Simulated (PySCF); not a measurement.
# [PbBr3]+: forces at shaken geometries

How stiff is [PbBr3]+? Its atoms are displaced at random by several amounts. The structure is generated, not taken from experiment.

Method: PBE0, Pb def2-SVP with ECP60, Br def2-SVP; scalar-relativistic core potentials, no spin–orbit coupling; program: PySCF 2.14.0.

2 further runs of the same task are left out: 2 for a known fault of the program.

## (1) Where the work starts

4 atoms, charge 1, spin multiplicity 1.

Bond lengths: Pb1–Br2 2.500 Å, Pb1–Br3 2.500 Å, Pb1–Br4 2.501 Å. Angles: Br2–Pb1–Br3 120.4°, Br2–Pb1–Br4 119.8°, Br3–Pb1–Br4 119.8°.

As a file:

```xyz
4

Pb    0.17807    0.00000    0.00000
Br   -1.06446    0.00000    2.16957
Br   -1.06446    0.00000   -2.16957
Br    2.67952    0.00000    0.00000
```

Formal oxidation states: Pb +4. An earlier session relaxed this geometry at PBE0, Pb def2-SVP with ECP60, Br def2-SVP (singlet, point group D3h).

Its energy there is -7913.291017 Eh.

## (2) Atoms moved at random, σ = 0.1 Å

run.py (the lines that set the calculation)

```python
mol = gto.M(atom='''
Pb     0.13382     0.04195     0.16113
Br    -1.15847     0.06540     2.20248
Br    -0.92481    -0.05107    -2.27786
Br     2.67814    -0.05628    -0.08575''',
    basis={'Pb': 'def2-SVP', 'Br': 'def2-SVP'},
    ecp={'Pb': 'def2-SVP'},
    charge=1, spin=0)
mf = dft.RKS(mol, xc='PBE0')
mf.grids.atom_grid = (50, 194)
mf = mf.density_fit()  # fitting sets: Pb def2-universal-JKFIT, Br def2-universal-JKFIT
mf.conv_tol = 1e-08; mf.max_cycle = 55
mf.kernel(dm0)  # dm0: the density of the relaxed state
```

Launch:

```
> OMP_NUM_THREADS=2 python run.py
```

The program printed:

```text
init E= -7913.223485541
  HOMO = -0.527140223110001  LUMO = -0.405648291780309  gap/eV = 3.30596
cycle= 1 E= -7913.27473245428  delta_E= -0.0512  |g|= 0.13  |ddm|= 0.432
  HOMO = -0.462385472891606  LUMO = -0.379575905679459  gap/eV = 2.25336
cycle= 2 E= -7913.26245977187  delta_E= 0.0123  |g|= 0.232  |ddm|= 0.647
  HOMO = -0.493833494393071  LUMO = -0.383211648586496  gap/eV = 3.01017
cycle= 3 E= -7913.28225389581  delta_E= -0.0198  |g|= 0.0299  |ddm|= 0.392
  HOMO = -0.493838131016814  LUMO = -0.384626864985258  gap/eV = 2.97179
cycle= 4 E= -7913.28247000226  delta_E= -0.000216  |g|= 0.0137  |ddm|= 0.0604
  HOMO = -0.495673623078148  LUMO = -0.384652137206345  gap/eV = 3.02105
cycle= 5 E= -7913.28253635001  delta_E= -6.63e-05  |g|= 0.00292  |ddm|= 0.0266
  HOMO = -0.495745745251394  LUMO = -0.384612082118757  gap/eV = 3.02410
cycle= 6 E= -7913.28253918131  delta_E= -2.83e-06  |g|= 0.00108  |ddm|= 0.00689
  HOMO = -0.495705008776699  LUMO = -0.38463128104231  gap/eV = 3.02247
cycle= 7 E= -7913.28253965159  delta_E= -4.7e-07  |g|= 0.000558  |ddm|= 0.00306
  HOMO = -0.495707902717238  LUMO = -0.384619049176393  gap/eV = 3.02288
cycle= 8 E= -7913.28253977364  delta_E= -1.22e-07  |g|= 0.000125  |ddm|= 0.00122
  HOMO = -0.495717412922468  LUMO = -0.38461613507436  gap/eV = 3.02322
cycle= 9 E= -7913.2825397839  delta_E= -1.03e-08  |g|= 2e-05  |ddm|= 0.000495
  HOMO = -0.495718310111559  LUMO = -0.384618451583222  gap/eV = 3.02318
cycle= 10 E= -7913.28253978422  delta_E= -3.2e-10  |g|= 3.86e-06  |ddm|= 0.000107
  HOMO = -0.49571787627742  LUMO = -0.384618351135316  gap/eV = 3.02317
Extra cycle  E= -7913.28253978423  delta_E= -7.28e-12  |g|= 5.85e-06  |ddm|= 2.03e-05
converged SCF energy = -7913.28253978423
```

Wall time 8.1 s (2 threads of Arm Neoverse V1, shared host).

Read off: E = -7913.282540 Eh (+0.231 eV from the relaxed state), HOMO -13.49 eV, LUMO -10.47 eV, Mulliken charge on Pb1 +0.94 e, largest force component 2.641 eV/Å. 

```csv
atom,Fx,Fy,Fz (eV/Å)
Pb1,0.786,-0.160,-2.641
Br2,-0.653,0.037,1.075
Br3,0.448,0.076,1.353
Br4,-0.582,0.047,0.212
```

## (3) Atoms moved at random, σ = 0.1 Å

run.py (the lines that set the calculation), as its differences from that of step 2:

```diff
@@ -1,6 +1,6 @@
 mol = gto.M(atom='''
-Pb     0.13382     0.04195     0.16113
-Br    -1.15847     0.06540     2.20248
-Br    -0.92481    -0.05107    -2.27786
-Br     2.67814    -0.05628    -0.08575''',
+Pb     0.20361     0.08226     0.02389
+Br    -1.23927    -0.09000     2.26450
+Br    -0.95447     0.13538    -2.11242
+Br     2.71881    -0.12764    -0.17597''',
     basis={'Pb': 'def2-SVP', 'Br': 'def2-SVP'},
```

Launch:

```
> OMP_NUM_THREADS=2 python run.py
```

The program printed:

```text
init E= -7913.22493222151
  HOMO = -0.523118845995953  LUMO = -0.409152189614282  gap/eV = 3.10119
cycle= 1 E= -7913.27939236107  delta_E= -0.0545  |g|= 0.0917  |ddm|= 0.405
  HOMO = -0.480453229799852  LUMO = -0.381338951700457  gap/eV = 2.69704
cycle= 2 E= -7913.2746242417  delta_E= 0.00477  |g|= 0.15  |ddm|= 0.414
  HOMO = -0.503153895269059  LUMO = -0.386588063548402  gap/eV = 3.17192
cycle= 3 E= -7913.28297911205  delta_E= -0.00835  |g|= 0.0232  |ddm|= 0.264
  HOMO = -0.502243326470007  LUMO = -0.387687399501694  gap/eV = 3.11723
cycle= 4 E= -7913.28310403821  delta_E= -0.000125  |g|= 0.00753  |ddm|= 0.0403
  HOMO = -0.503529333640019  LUMO = -0.38777884780766  gap/eV = 3.14973
cycle= 5 E= -7913.28312394081  delta_E= -1.99e-05  |g|= 0.00289  |ddm|= 0.0173
  HOMO = -0.503396778545764  LUMO = -0.387820800171525  gap/eV = 3.14498
cycle= 6 E= -7913.28312713282  delta_E= -3.19e-06  |g|= 0.000605  |ddm|= 0.00653
  HOMO = -0.503313413850124  LUMO = -0.38779932425588  gap/eV = 3.14330
cycle= 7 E= -7913.28312730874  delta_E= -1.76e-07  |g|= 0.000393  |ddm|= 0.00207
  HOMO = -0.503314641835557  LUMO = -0.387790934116197  gap/eV = 3.14356
cycle= 8 E= -7913.28312736988  delta_E= -6.11e-08  |g|= 9.95e-05  |ddm|= 0.000882
  HOMO = -0.503314808061169  LUMO = -0.387789181023372  gap/eV = 3.14361
cycle= 9 E= -7913.28312737468  delta_E= -4.8e-09  |g|= 2.02e-05  |ddm|= 0.000344
  HOMO = -0.503309167431022  LUMO = -0.387789628790237  gap/eV = 3.14345
Extra cycle  E= -7913.28312737454  delta_E= 1.33e-10  |g|= 3.36e-05  |ddm|= 0.000107
converged SCF energy = -7913.28312737454
```

Wall time 7.8 s (2 threads of Arm Neoverse V1, shared host).

Read off: E = -7913.283127 Eh (+0.215 eV from the relaxed state), HOMO -13.70 eV, LUMO -10.55 eV, Mulliken charge on Pb1 +0.94 e, largest force component 2.061 eV/Å. 

| atom | Fx | Fy | Fz (eV/Å) |
| --- | --- | --- | --- |
| Pb1 | 0.016 | -0.275 | 2.061 |
| Br2 | 0.895 | 0.122 | -1.256 |
| Br3 | -0.608 | 0.085 | -0.975 |
| Br4 | -0.304 | 0.068 | 0.170 |

## (4) Atoms moved at random, σ = 0.15 Å

run.py (the lines that set the calculation), as its differences from that of step 3:

```diff
@@ -1,6 +1,6 @@
 mol = gto.M(atom='''
-Pb     0.20361     0.08226     0.02389
-Br    -1.23927    -0.09000     2.26450
-Br    -0.95447     0.13538    -2.11242
-Br     2.71881    -0.12764    -0.17597''',
+Pb     0.05580     0.01571     0.01387
+Br    -0.89489    -0.06372     2.24106
+Br    -1.12604     0.00767    -2.30715
+Br     2.69381     0.04034     0.05222''',
     basis={'Pb': 'def2-SVP', 'Br': 'def2-SVP'},
```

Launch:

```
> OMP_NUM_THREADS=2 python run.py
```

The program printed:

```text
init E= -7913.2136399631
  HOMO = -0.527375360360905  LUMO = -0.410962257445277  gap/eV = 3.16776
cycle= 1 E= -7913.2782663613  delta_E= -0.0646  |g|= 0.0993  |ddm|= 0.387
  HOMO = -0.474547176898377  LUMO = -0.382262199660204  gap/eV = 2.51120
cycle= 2 E= -7913.27248806293  delta_E= 0.00578  |g|= 0.167  |ddm|= 0.467
  HOMO = -0.497154393211621  LUMO = -0.386160527333054  gap/eV = 3.02030
cycle= 3 E= -7913.28253794678  delta_E= -0.01  |g|= 0.022  |ddm|= 0.282
  HOMO = -0.496635988174523  LUMO = -0.387708191754953  gap/eV = 2.96408
cycle= 4 E= -7913.28264181288  delta_E= -0.000104  |g|= 0.0091  |ddm|= 0.0416
  HOMO = -0.498162585823527  LUMO = -0.387711892189998  gap/eV = 3.00552
cycle= 5 E= -7913.28267088612  delta_E= -2.91e-05  |g|= 0.00257  |ddm|= 0.0185
  HOMO = -0.498117310052961  LUMO = -0.387759545044226  gap/eV = 3.00299
cycle= 6 E= -7913.2826731747  delta_E= -2.29e-06  |g|= 0.000736  |ddm|= 0.00598
  HOMO = -0.498084475562314  LUMO = -0.387759470849311  gap/eV = 3.00210
cycle= 7 E= -7913.28267336194  delta_E= -1.87e-07  |g|= 0.000517  |ddm|= 0.00232
  HOMO = -0.498094645082485  LUMO = -0.387751867825422  gap/eV = 3.00258
cycle= 8 E= -7913.28267345937  delta_E= -9.74e-08  |g|= 8.18e-05  |ddm|= 0.000953
  HOMO = -0.498100108641223  LUMO = -0.387747648696823  gap/eV = 3.00284
cycle= 9 E= -7913.28267346284  delta_E= -3.47e-09  |g|= 1.42e-05  |ddm|= 0.000269
  HOMO = -0.498099068715968  LUMO = -0.387748907964621  gap/eV = 3.00278
Extra cycle  E= -7913.2826734628  delta_E= 3.64e-11  |g|= 2.2e-05  |ddm|= 7.61e-05
converged SCF energy = -7913.2826734628
```

It took 7.8 s on 2 threads of Arm Neoverse V1, shared host.

Result: E = -7913.282673 Eh (+0.227 eV from the relaxed state), HOMO -13.55 eV, LUMO -10.55 eV, Mulliken charge on Pb1 +0.94 e, largest force component 1.967 eV/Å. 

```
atom      Fx      Fy  Fz (eV/Å)
 Pb1   1.464   0.020     -1.967
 Br2  -0.636  -0.032      1.066
 Br3   0.439   0.011      0.997
 Br4  -1.267   0.001     -0.097
```

## (5) The displacements side by side

| σ (Å) | energy rise (eV) | harmonic estimate −½ F·u (eV) | largest force component (eV/Å) |
| --- | --- | --- | --- |
| 0.1 | 0.231 | 0.238 | 2.64 |
| 0.1 | 0.215 | 0.211 | 2.06 |
| 0.15 | 0.227 | 0.211 | 1.97 |

Every displacement raises the energy. For a harmonic well the rise equals −½ F·u; the two differ by at most 7 % here (a move with σ = 0.15 Å), from anharmonicity, the grid and the small forces left at the relaxed point. The bases are small and lack diffuse functions. Spin–orbit coupling is left out.
